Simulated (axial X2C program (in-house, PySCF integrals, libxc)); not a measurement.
# LvC: from the state search to constants

Aim: find the lowest determinant of LvC, scan the bond at several levels and fit the constants, once spin-free and once with spin–orbit coupling.

Computed with an in-house X2C program for linear molecules on PySCF integrals. Level: all-electron X2C, Lv dyall-cv3z, C dyall-v3z.

All values are calculated.

## (1) Set-up

Input file task.json:

```json
{
 "zs": [
  116,
  6
 ],
 "q": 0,
 "bas": [
  "dyall-cv3z",
  "dyall-v3z"
 ],
 "levels": [
  "PBE0",
  "HF",
  "r2SCAN"
 ],
 "cc": true,
 "r0": 2.42,
 "thr": -1.0,
 "nmax": 90,
 "npts": 10,
 "nst": 2,
 "ntry": 6
}
```

Keys: zs atomic numbers; q charge; bas basis sets; levels methods (HF also brings MP2); cc coupled cluster on or off; r0 starting distance in Å; thr threshold in hartree for freezing inner shells (an s shell follows its p shell); nmax most natural virtual spinors; npts points asked for on the curve; nst determinants followed; ntry starts of the search.

Command:

```console
> python so2c_b.py task.json out
```

Spin-free means the one-electron spin-free X2C Hamiltonian; two-component (2c) means X2C with spin–orbit coupling and atomic mean-field two-electron Coulomb and Gaunt terms. Basis: Lv dyall-cv3z contracted to [14s16p11d8f1g], C dyall-v3z contracted to [7s6p2d1f]; Gaussian nuclei, density fitting. Masses: Lv 293.000 u, C 12.000 u.

Notation: σ, π±, δ± give the projection m of an orbital's angular momentum (0, ±1, ±2), α and β its spin, Λ and M_S the sums; ω is the projection of a spinor's total angular momentum and Ω the sum. Logs are in hartree.

The results follow Hamiltonian by Hamiltonian and level by level.

## (2) Which state to follow

PBE0 moves the distance from 2.420 Å to 2.204 Å and compares determinants there.

Spin-free determinants:

```json
{"ΔE (eV)": "0.00", "state": "M_S = 0, Λ = 0", "open shells": "closed shell"}
{"ΔE (eV)": "1.46", "state": "M_S = 1, Λ = 1", "open shells": "beyond closed shells: σα, π+α"}
{"ΔE (eV)": "1.64", "state": "M_S = 1, Λ = 2", "open shells": "beyond closed shells: 2 × π+α, π+β, π-α"}
{"ΔE (eV)": "1.64", "state": "M_S = 1, Λ = 0", "open shells": "beyond closed shells: π+α, π+β, 2 × π-α"}
{"ΔE (eV)": "1.96", "state": "M_S = 0, Λ = 1", "open shells": "beyond closed shells: σα, π+β"}
{"ΔE (eV)": "1.99", "state": "M_S = 0, Λ = 2", "open shells": "beyond closed shells: π+α, 2 × π+β, π-α"}
```

Two-component determinants:

```csv
ΔE (eV),state,open shells
0.00,Ω = 0,closed shell
0.58,Ω = 1,"excess of +ω over −ω: ω = -1/2, ω = 3/2"
0.79,Ω = 1,excess of +ω over −ω: 2 × ω = 1/2
1.01,Ω = 3,excess of +ω over −ω: 2 × ω = 3/2
1.16,Ω = 2,"excess of +ω over −ω: ω = 1/2, ω = 3/2"
1.80,Ω = 2,"excess of +ω over −ω: 2 × ω = -1/2, 2 × ω = 3/2"
1.81,Ω = 2,"excess of +ω over −ω: ω = 1/2, ω = 3/2"
```

## (3) PBE0, spin-free

State followed: M_S = 0, Λ = 0 (closed shell). The scan is laid around 2.204 Å, a first estimate of the minimum, and this SCF restarts from the orbitals of the search.

The SCF at the reference distance of 2.204 Å:

```text
spin-free X2C-1e  PBE0
basis functions 224  fitting functions 1156  grid points 5080
iter        total energy     max residual
   1     -51835.228188934     2.76e-06
   2     -51835.228188933     8.41e-06
converged
one-electron -69731.93737348  Coulomb 18508.43234667  exact exchange -190.32113114  xc functional -588.51062391  nuclear repulsion 167.10859292
```

Along the bond, energies from the lowest point:

```tsv
R (Å)	E (eV)	μ (D)	HOMO (eV)	LUMO (eV)	iterations
1.917	0.3844	-3.42	-7.00	-2.30	12
2.006	0.0675	-3.34	-7.15	-2.50	12
2.072	0.0000	-3.25	-7.25	-2.65	12
2.138	0.0417	-3.15	-7.17	-2.80	12
2.204	0.1663	-3.04	-7.06	-2.95	2
2.281	0.3891	-2.90	-6.94	-3.11	11
2.358	0.6711	-2.76	-6.84	-3.27	11
2.458	1.0886	-2.58	-6.72	-3.46	11
2.579	1.6418	-2.35	-6.59	-3.67	11
2.755	2.4599	-2.04	-6.45	-3.94	12
```

Dipoles are positive if C is the positive end.

Outer orbitals at the reference distance:

| symmetry | occupied | ε (eV) | atomic character |
| --- | --- | --- | --- |
| σα | yes | -28.53 | 97% Lv d |
| δ+α | yes | -28.36 | 100% Lv d |
| δ-α | yes | -28.36 | 100% Lv d |
| π+α | yes | -28.32 | 100% Lv d |
| π-α | yes | -28.32 | 100% Lv d |
| σα | yes | -23.51 | 84% Lv s, 8% C p, 6% C s |
| σα | yes | -15.11 | 70% C s, 18% Lv p, 5% Lv s |
| σα | yes | -7.40 | 57% C p, 31% Lv p, 9% C s |
| π-α | yes | -7.06 | 66% Lv p, 32% C p |
| π+α | yes | -7.06 | 66% Lv p, 32% C p |
| π-α | no | -2.95 | 61% C p, 31% Lv p, 6% Lv d |
| π+α | no | -2.95 | 61% C p, 31% Lv p, 6% Lv d |
| σα | no | -0.65 | 53% Lv p, 22% C p, 10% Lv d |
| σα | no | 1.84 | 63% Lv s, 17% Lv d, 14% C s |

PBE0 fields in the half plane through the axis: z from -2.4 to 4.5 Å across, distance from the axis 0.15 to 2.25 Å upwards; Lv lies at z = 0 and C at z = 2.204 Å; the ELF is damped to zero where the density is low.

log10 density (e/bohr³). Ten even steps from '0' (-4.87 ) to '9' (2.08 ):
```
111222333333222221111000
112233333333333222221100
122333444444333333222110
223334444444444443332211
223344555554444444433221
233445566655555555443321
233455677765555555543322
233456789876556766544322
```

ELF. Ten even steps from ' ' (0.00 ) to '@' (0.98 ):
```
        ..::----========--::                    
      ..::--======++++++==--..                  
    ..::--====++++++++++==--::....::....        
  ..::--==++++++======++++==----====++==--..    
  ..::==++++============++++++++**##%%##**--..  
  ::--==++++==++++++==--==**####%%@@@@@@%%**::  
..::--==++++++++==++++--==####--**@@@@@@@@##==  
..::--++++++++++==++++--==%%==%%..@@@@@@@@%%++..
```

Re = 2.077 Å, ωe = 757 cm⁻¹, ωexe = 2.46 cm⁻¹, Be = 0.3391 cm⁻¹, De = 3.56 eV, μ = -3.25 D.

## (4) HF, spin-free

The SCF at the reference distance of 2.204 Å:

```text
spin-free X2C-1e  HF
basis functions 224  fitting functions 1156  grid points 5080
iter        total energy     max residual
   1     -51817.680958461     3.79e+00
   2     -51817.737018174     1.88e-02
   3     -51817.734163178     2.79e-02
   4     -51817.742383453     7.28e-03
   5     -51817.743908160     3.77e-03
   6     -51817.744313362     2.53e-03
   7     -51817.744787938     9.07e-04
   8     -51817.744889653     3.65e-04
   9     -51817.744896470     6.49e-05
  10     -51817.744896675     1.25e-05
  11     -51817.744896682     2.07e-06
  12     -51817.744896683     5.04e-07
converged
one-electron -69730.32834866  Coulomb 18506.78688794  exact exchange -761.31202888  xc functional 0.00000000  nuclear repulsion 167.10859292
```

Re = 2.062 Å, ωe = 775 cm⁻¹, ωexe = 3.09 cm⁻¹, Be = 0.3438 cm⁻¹, De = 0.015 eV, μ = -3.02 D.

## (5) r2SCAN, spin-free

Output at 2.204 Å:

```text
spin-free X2C-1e  r2SCAN
basis functions 224  fitting functions 1156  grid points 5080
iter        total energy     max residual
   1     -51834.135271016     7.23e-01
   2     -51834.136437211     2.06e-02
   3     -51833.962514085     9.94e-02
   4     -51834.121669378     4.45e-02
   5     -51834.138857679     1.51e-02
   6     -51834.141011601     5.27e-03
   7     -51834.141287392     7.18e-04
   8     -51834.141292521     2.73e-04
   9     -51834.141293340     1.40e-05
  10     -51834.141293343     2.23e-06
  11     -51834.141293343     3.32e-07
converged
one-electron -69729.46391600  Coulomb 18505.93959894  exact exchange 0.00000000  xc functional -777.72556921  nuclear repulsion 167.10859292
```

Re = 2.097 Å, ωe = 732 cm⁻¹, ωexe = 2.5 cm⁻¹, Be = 0.3327 cm⁻¹, De = 3.54 eV, μ = -3.17 D.

## (6) Correlated methods, spin-free

Correlated methods: 10 electrons correlated (frozen shells, counted by type: Lv 6 s, 5 p, 4 d, 2 f; C 1 s), 224 virtual spinors in MP2, 88 natural virtuals in coupled cluster.

Output of the correlated part at 2.204 Å:

```text
correlated 10  virtual 224  natural virtual 88  E(MP2) -0.272003646  MP2 remainder -0.009516219
iter   CCSD correlation   residual
   1     -0.233128187   3.66e-01
   2     -0.259939016   2.77e-01
   3     -0.265911693   7.29e-02
   4     -0.268927539   3.58e-02
   5     -0.269843722   1.54e-02
   6     -0.269806903   3.79e-03
   7     -0.269788182   1.16e-03
   8     -0.269804168   4.08e-04
   9     -0.269802664   1.60e-04
  10     -0.269803491   6.30e-05
  11     -0.269803929   1.58e-05
  12     -0.269803851   5.49e-06
  13     -0.269803884   2.18e-06
  14     -0.269803819   6.65e-07
  15     -0.269803806   2.56e-07
(T) -0.026366791  T1 0.1048  D1 0.1472  max T2 0.118
```

T1 in the output is the amplitude norm over the root of the electron number; divide by √2 for the Lee–Taylor value.

MP2: Re = 2.070 Å, ωe = 849 cm⁻¹, Be = 0.3412 cm⁻¹, De = 3.82 eV.

CCSD: Re = 2.091 Å, ωe = 750 cm⁻¹, ωexe = 2.56 cm⁻¹, Be = 0.3346 cm⁻¹, De = 3.07 eV. T1 at Re = 0.059 (Lee–Taylor, the printed value over √2).

CCSD(T): Re = 2.119 Å, ωe = 698 cm⁻¹, Be = 0.3257 cm⁻¹, De = 3.62 eV. T1 at Re = 0.062 (Lee–Taylor, the printed value over √2).

## (7) A higher determinant, spin-free

State: M_S = 1, Λ = 1 (beyond closed shells: σα, π+α).

Output at the reference distance:

```text
spin-free X2C-1e  PBE0
basis functions 224  fitting functions 1156  grid points 5080
iter        total energy     max residual
   1     -51835.174617029     4.35e-06
   2     -51835.174617029     1.38e-05
converged
one-electron -69731.58277152  Coulomb 18508.20885876  exact exchange -190.35624633  xc functional -588.55305087  nuclear repulsion 167.10859292
```

```tsv
R (Å)	E above the lowest PBE0 point (eV)
1.917	2.233
2.006	1.824
2.072	1.671
2.138	1.613
2.204	1.624
2.281	1.699
2.358	1.819
2.458	2.014
2.579	2.281
```

Re = 2.158 Å, ωe = 579 cm⁻¹, ωexe = 3.54 cm⁻¹, Be = 0.314 cm⁻¹, μ = -2.18 D. ⟨S²⟩ = 2.28 against 2.00 for a pure state, so this determinant mixes spins. Te = 1.61 eV. As a difference of two determinants it need not be a gap between pure terms.

## (8) The spin-free curves together

Energy (eV) of the followed determinant, spin-free, from each level's lowest point:

```tsv
R (Å)	PBE0	HF	MP2	CCSD	CCSD(T)	r2SCAN
1.917	0.384	0.328	0.417	0.451	0.560	0.461
2.006	0.068	0.043	0.068	0.092	0.153	0.099
2.072	0.000	0.000	0.000	0.000	0.021	0.000
2.138	0.042	0.064	0.066	0.021	0.000	0.011
2.204	0.166	0.208	0.244	0.127	0.063	0.106
2.281	0.389	0.445	0.575	0.332	0.212	0.296
2.358	0.671	0.731	1.019	n/a	n/a	0.546
2.458	1.089	1.131	1.720	n/a	n/a	0.924
2.579	1.642	1.618	2.682	n/a	n/a	1.431
2.755	2.460	2.243	4.002	n/a	n/a	2.186
```

## (9) PBE0, 2c

State followed: Ω = 0 (closed shell). The scan is laid around 2.204 Å, a first estimate of the minimum, and this SCF restarts from the orbitals of the search.

The SCF at the reference distance of 2.204 Å:

```text
two-component X2C + atomic mean field  PBE0
basis functions 224  fitting functions 1156  grid points 5080
iter        total energy     max residual
   1     -52164.040737415     1.79e-05
   2     -52164.040737381     6.90e-05
   3     -52164.040737424     3.14e-06
   4     -52164.040737426     3.69e-06
converged
one-electron -70039.86181229  Coulomb 18564.79533595  exact exchange -191.54827057  xc functional -593.51100942  nuclear repulsion 167.10859292  atomic mean-field constant -71.02357402
```

Along the bond, energies from the lowest point:

```tsv
R (Å)	E (eV)	μ (D)	HOMO (eV)	LUMO (eV)	iterations
1.917	0.7949	-4.20	-6.11	-2.00	13
2.006	0.3272	-4.24	-6.11	-2.11	12
2.072	0.1278	-4.27	-6.08	-2.18	14
2.138	0.0263	-4.30	-5.96	-2.24	12
2.204	0.0000	-4.34	-5.85	-2.29	4
2.281	0.0412	-4.38	-5.72	-2.33	12
2.358	0.1397	-4.43	-5.61	-2.37	12
2.458	0.3245	-4.49	-5.49	-2.40	12
2.579	0.6060	-4.56	-5.35	-2.56	12
2.755	1.0672	-4.67	-5.19	-2.77	14
```

Dipoles are positive if C is the positive end.

Outer spinors at the reference distance:

```
  ω  occupied  ε (eV)            atomic character     λ mixture
1/2       yes  -30.70                    99% Lv d  58% π, 42% σ
3/2       yes  -30.69                   100% Lv d  80% δ, 20% π
1/2       yes  -25.29                    96% Lv d  59% σ, 41% π
5/2       yes  -25.13                   100% Lv d        100% δ
3/2       yes  -25.11                   100% Lv d  80% π, 20% δ
1/2       yes  -22.86    84% Lv s, 7% C p, 5% C s        100% σ
1/2       yes  -14.70  57% C s, 32% Lv p, 5% Lv s   92% σ, 8% π
1/2       yes  -10.79   70% Lv p, 17% C s, 9% C p  62% π, 38% σ
1/2       yes   -6.03   60% C p, 32% Lv p, 4% C s  64% σ, 36% π
3/2       yes   -5.85           57% C p, 41% Lv p        100% π
1/2        no   -2.29  80% C p, 12% Lv p, 6% Lv d  88% π, 12% σ
3/2        no   -2.02  56% Lv p, 37% C p, 6% Lv d        100% π
1/2        no   -0.32  56% Lv p, 22% C p, 9% Lv s   95% σ, 5% π
1/2        no    1.56   82% Lv p, 8% Lv s, 4% C p  74% π, 26% σ
```

PBE0 fields in the half plane through the axis: z from -2.4 to 4.5 Å across, distance from the axis 0.15 to 2.25 Å upwards; Lv lies at z = 0 and C at z = 2.204 Å; the ELF is damped to zero where the density is low.

log10 density (e/bohr³). Ten even steps from ' ' (-4.74 ) to '@' (2.09 ):
```
  ......::::::::::::::::::::::::::::......      
....::::::------------------::::::::::::....    
....::::------======----------------::::::....  
..::::----========================------::::....
::::----====++++++++++================----::::..
::::--====++++******++++++++++++++++====--::::..
::----==++++**######**++++++++++++++++==----::..
::----==++**##%%@@%%##**++++**##**++++==----::::
```

ELF. Ten even steps from ' ' (0.00 ) to '@' (0.95 ):
```
          ....::::::::::::....                  
      ....::::----------::::::......            
    ....::----======--------------::::..        
    ..::--==++++++====----====++++++++--::..    
  ..::--==++++++++++==----++**####%%##**==::    
  ..--==++++++++++++++==--**##%%%%@@@@%%##==..  
..::--==++++++++==++++==--####==**@@@@@@%%++::  
..::--++++++++++++++++==--%%--@@..%%@@@@%%**--  
```

Re = 2.198 Å, ωe = 563 cm⁻¹, ωexe = 2.32 cm⁻¹, Be = 0.3026 cm⁻¹, De = 1.89 eV, μ = -4.33 D.

## (10) HF, 2c

Output at 2.204 Å:

```text
two-component X2C + atomic mean field  HF
basis functions 224  fitting functions 1156  grid points 5080
iter        total energy     max residual
   1     -52145.174539729     3.79e+00
   2     -52145.230296924     2.85e-02
   3     -52145.231407947     4.35e-03
   4     -52145.231642438     2.17e-03
   5     -52145.231775566     1.13e-03
   6     -52145.231803929     4.59e-04
   7     -52145.231823445     3.05e-04
   8     -52145.231830013     1.98e-04
   9     -52145.231832887     1.12e-04
  10     -52145.231834220     5.48e-05
  11     -52145.231834616     1.53e-05
  12     -52145.231834636     2.09e-06
  13     -52145.231834636     3.41e-07
converged
one-electron -70037.36023892  Coulomb 18562.22236813  exact exchange -766.17898276  xc functional 0.00000000  nuclear repulsion 167.10859292  atomic mean-field constant -71.02357402
```

No constants are quoted: the dipole of the solution doesn't run smoothly along the scan, a sign that its character may change, so the fit is set aside.

## (11) r2SCAN, 2c

The SCF at the reference distance of 2.204 Å:

```text
two-component X2C + atomic mean field  r2SCAN
basis functions 224  fitting functions 1156  grid points 5080
iter        total energy     max residual
   1     -52161.865443132     7.24e-01
   2     -52161.875203991     8.71e-03
   3     -52161.867197247     3.03e-02
   4     -52161.857622544     4.29e-02
   5     -52161.875918050     2.77e-03
   6     -52161.875985739     6.84e-04
   7     -52161.875989799     5.66e-05
   8     -52161.875989843     1.47e-05
   9     -52161.875989845     1.58e-06
  10     -52161.875989846     2.29e-07
converged
one-electron -70037.07375017  Coulomb 18561.96529567  exact exchange 0.00000000  xc functional -782.85255425  nuclear repulsion 167.10859292  atomic mean-field constant -71.02357402
```

Re = 2.201 Å, ωe = 556 cm⁻¹, ωexe = 2.64 cm⁻¹, Be = 0.3018 cm⁻¹, De = 1.80 eV, μ = -4.01 D.

## (12) MP2 and beyond, 2c

Correlated methods: 10 electrons correlated (frozen shells, counted by type: Lv 6 s, 5 p, 4 d, 2 f; C 1 s), 222 virtual spinors in MP2, 90 natural virtuals in coupled cluster.

Output of the correlated part at 2.204 Å:

```text
correlated 10  virtual 222  natural virtual 90  E(MP2) -0.235498585  MP2 remainder -0.009214053
iter   CCSD correlation   residual
   1     -0.224223997   1.85e-01
   2     -0.235285096   9.53e-02
   3     -0.240861305   4.47e-02
   4     -0.241200879   1.82e-02
   5     -0.241497846   1.06e-02
   6     -0.241475238   6.17e-03
   7     -0.241524498   3.58e-03
   8     -0.241574495   2.37e-03
   9     -0.241559115   1.56e-03
  10     -0.241594821   7.71e-04
  11     -0.241582532   3.61e-04
  12     -0.241588770   1.93e-04
  13     -0.241588749   9.73e-05
  14     -0.241587159   5.47e-05
  15     -0.241587370   2.60e-05
  16     -0.241587345   1.30e-05
  17     -0.241587303   7.54e-06
  18     -0.241587365   5.08e-06
  19     -0.241587215   3.48e-06
  20     -0.241587223   2.37e-06
(T) -0.016469917  T1 0.0403  D1 0.0686  max T2 0.154
```

MP2: No constants are quoted: the dipole of the HF reference doesn't run smoothly along the scan, a sign that its character may change, so the fit is set aside.

CCSD: No constants are quoted: the dipole of the HF reference doesn't run smoothly along the scan, a sign that its character may change, so the fit is set aside.

CCSD(T): No constants are quoted: the dipole of the HF reference doesn't run smoothly along the scan, a sign that its character may change, so the fit is set aside.

## (13) A higher determinant, 2c

State: Ω = 1 (excess of +ω over −ω: ω = -1/2, ω = 3/2).

Output at the reference distance:

```text
two-component X2C + atomic mean field  PBE0
basis functions 224  fitting functions 1156  grid points 5080
iter        total energy     max residual
   1     -52164.019453768     3.51e-06
   2     -52164.019453770     3.57e-06
converged
one-electron -70039.36517898  Coulomb 18564.39399170  exact exchange -191.57357666  xc functional -593.55970874  nuclear repulsion 167.10859292  atomic mean-field constant -71.02357402
```

```tsv
R (Å)	E above the lowest PBE0 point (eV)
1.917	2.327
2.006	1.524
2.072	1.097
2.138	0.790
2.204	0.579
2.281	0.428
2.358	0.358
2.458	0.353
2.579	0.434
```

No constants are quoted: too few points lie around the minimum for a second fit to confirm the first.

## (14) The 2c curves together

Energy (eV) of the followed determinant, 2c, from each level's lowest point:

```tsv
R (Å)	PBE0	HF (dipole not smooth)	MP2 (HF's dipole not smooth)	CCSD (HF's dipole not smooth)	CCSD(T) (HF's dipole not smooth)	r2SCAN
1.917	0.795	0.891	0.977	n/a	n/a	0.807
2.006	0.327	0.378	0.458	0.448	0.504	0.334
2.072	0.128	0.153	0.219	0.204	0.247	0.132
2.138	0.026	0.035	0.075	0.062	0.092	0.029
2.204	0.000	0.000	0.006	0.000	0.015	0.000
2.281	0.041	0.042	0.000	0.004	0.000	0.037
2.358	0.140	0.147	0.189	0.071	0.048	0.130
2.458	0.324	0.299	0.967	0.266	0.204	0.305
2.579	0.606	0.456	1.680	n/a	n/a	0.569
2.755	1.067	0.634	2.349	n/a	n/a	0.999
```

Time for the job: 5.1 min (1 thread of Arm Neoverse N1, shared host); peak memory 0.71 GiB.

## (15) What came out

Lowest determinant that the search found at its distance, spin-free: M_S = 0, Λ = 0 (closed shell).

Lowest determinant that the search found at its distance, 2c: Ω = 0 (closed shell).

```json
{"Hamiltonian": "spin-free", "level": "PBE0", "Re (Å)": "2.077", "ωe (cm⁻¹)": "757", "De (eV)": "3.56", "μ (D)": "-3.25"}
{"Hamiltonian": "spin-free", "level": "HF", "Re (Å)": "2.062", "ωe (cm⁻¹)": "775", "De (eV)": "0.015", "μ (D)": "-3.02"}
{"Hamiltonian": "spin-free", "level": "MP2", "Re (Å)": "2.070", "ωe (cm⁻¹)": "849", "De (eV)": "3.82", "μ (D)": "n/a"}
{"Hamiltonian": "spin-free", "level": "CCSD", "Re (Å)": "2.091", "ωe (cm⁻¹)": "750", "De (eV)": "3.07", "μ (D)": "n/a"}
{"Hamiltonian": "spin-free", "level": "CCSD(T)", "Re (Å)": "2.119", "ωe (cm⁻¹)": "698", "De (eV)": "3.62", "μ (D)": "n/a"}
{"Hamiltonian": "spin-free", "level": "r2SCAN", "Re (Å)": "2.097", "ωe (cm⁻¹)": "732", "De (eV)": "3.54", "μ (D)": "-3.17"}
{"Hamiltonian": "2c", "level": "PBE0", "Re (Å)": "2.198", "ωe (cm⁻¹)": "563", "De (eV)": "1.89", "μ (D)": "-4.33"}
{"Hamiltonian": "2c", "level": "r2SCAN", "Re (Å)": "2.201", "ωe (cm⁻¹)": "556", "De (eV)": "1.80", "μ (D)": "-4.01"}
```

Dipoles are positive if C is the positive end. No constants: 2c HF (the dipole of the solution doesn't run smoothly along the scan, a sign that its character may change, so the fit is set aside); 2c MP2 (the dipole of the HF reference doesn't run smoothly along the scan, a sign that its character may change, so the fit is set aside); 2c CCSD (the dipole of the HF reference doesn't run smoothly along the scan, a sign that its character may change, so the fit is set aside); 2c CCSD(T) (the dipole of the HF reference doesn't run smoothly along the scan, a sign that its character may change, so the fit is set aside).

Time per point (s) on 1 thread of Arm Neoverse N1, shared host (2c runs); the times are rough: PBE0 1.3, r2SCAN 1.1.

In words: At PBE0, going from spin-free to two-component changes Re by +121 mÅ, ωe by -25.7 %; at least one of these shifts is too large to ignore. It costs about 1.7 times the time. De moves by -1.66 eV; both De rest on single-determinant atoms, which can miss part of an open shell's spin–orbit lowering. 

De refers to Lv + C, each in the lowest determinant found, which need not be this curve's own limit. The state is a single determinant with fixed occupations, the lowest that a limited PBE0 search found. The closed shell is kept restricted; where the fragments are open shells, the energy then runs too high at long range. De is counted from the lowest determinant-based energies of the atoms at the same level, without counterpoise correction. Coupled cluster ran in a truncated set of natural virtual spinors; the MP2 energy of the rest was added. The meta-GGAs lack a current-density term, which matters for open shells with orbital currents, atoms included. With the outer-core shells frozen, correlated bond lengths of heavy atoms tend to come out a few hundredths of an ångström too long. T1 at Re is 0.062 (Lee–Taylor), above the customary mark of 0.02.

Cost: 13 timed runs behind this (inputs of 2 atoms) needed 5.2 to 90 s of wall time each (median 13 s), on one thread of Arm Neoverse N1. The machines were shared, so the times are rough.
